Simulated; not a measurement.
# WCl+ (singlet): inputs that go wrong

2 inputs are run for WCl+ (singlet) as typed; the log has to tell whether the result can be used and what must change.

Computed with an electronic-structure code, Gaussian basis. Level: the settings change from run to run.

10 further runs of the same task are left out: 3 that didn't finish, 7 set aside as unsound or not needed. Runs told in other sessions of the task aren't counted.

## (1) The geometry

The geometry is a PBE0/def2-TZVP stationary point (not a proven minimum) of the parent state, kept for this charge and spin. No spin-orbit coupling is included. Elements past krypton take def2 core potentials.

2 atoms, charge 1, spin multiplicity 1.

Atoms are counted from 1 here; the program's logs count them from 0.

Bond lengths: W1–Cl2 2.143 Å.

As a file:

```xyz
2
ClW
W     0.0000    0.0000    0.0000
Cl    0.0000    0.0000    2.1428
```

## (2) Try 1

in.yaml

```yaml
crystal:
  periodic: [false, false, false]
  atoms:
    - {symbol: W, position_ang: [0.000000, 0.000000, 0.000000]}
    - {symbol: Cl, position_ang: [0.000000, 0.000000, 2.142800]}
basis:
  gaussian: {orbitals: def2-SVP, point_charges: [{charge: -1.00, position_ang: [3.793, 0.448, -0.602]}]}
total_charge: 1
magnetization: {spin_polarized: false, initial_magnetization: 1}
correlation: {method: bccd, electrons: valence}
scf: {lower_state_search: off}
output: {forces: true}
```

Launch:

```bash
$ dft run in.yaml --threads 1 --pin off --events-out ev --progress --plain --max-ram 2393MiB
```

The program printed:

```text
Error: a molecule whose nuclei and cores have a total charge of 31 cannot have a net charge of 1 together with 1 unpaired electrons
```

Wall time 0.03 s (1 thread of Intel Xeon 6975P-C, shared host).

What is wrong: The run was refused. The number of unpaired electrons doesn't fit the electron count. Fix: make charge and initial_magnetization agree.

## (3) Try 2

in.yaml

```yaml
crystal:
  periodic: [false, false, false]
  atoms:
    - {symbol: W, position_ang: [0.000000, 0.000000, 0.000000]}
    - {symbol: Cl, position_ang: [0.000000, 0.000000, 2.142800]}
basis:
  gaussian: {orbitals: def2-SVP}
total_charge: 1
magnetization: {spin_polarized: false}
hamiltonian: {pseudopotentials: {relativity: scalar}}
correlation: {method: fic_mrcisd_q, electrons: valence}
scf: {lower_state_search: off}
```

Same command.

The program printed:

```text
Error: this correlation method needs an active space: name one as the reference
```

Wall time 0.03 s (1 thread of Intel Xeon 6975P-C, shared host).

Diagnosis: The run was refused. This method needs an active space and has none. To mend it, add an active_space block.

## (4) Summary

```csv
try,level,ended,cause,time
1,BCCD on ROHF/def2-SVP,refused,the number of unpaired electrons doesn't fit the electron count,0.03 s
2,'fic_mrcisd_q'/def2-SVP,refused,this method needs an active space and has none,0.03 s
```

2 refused.
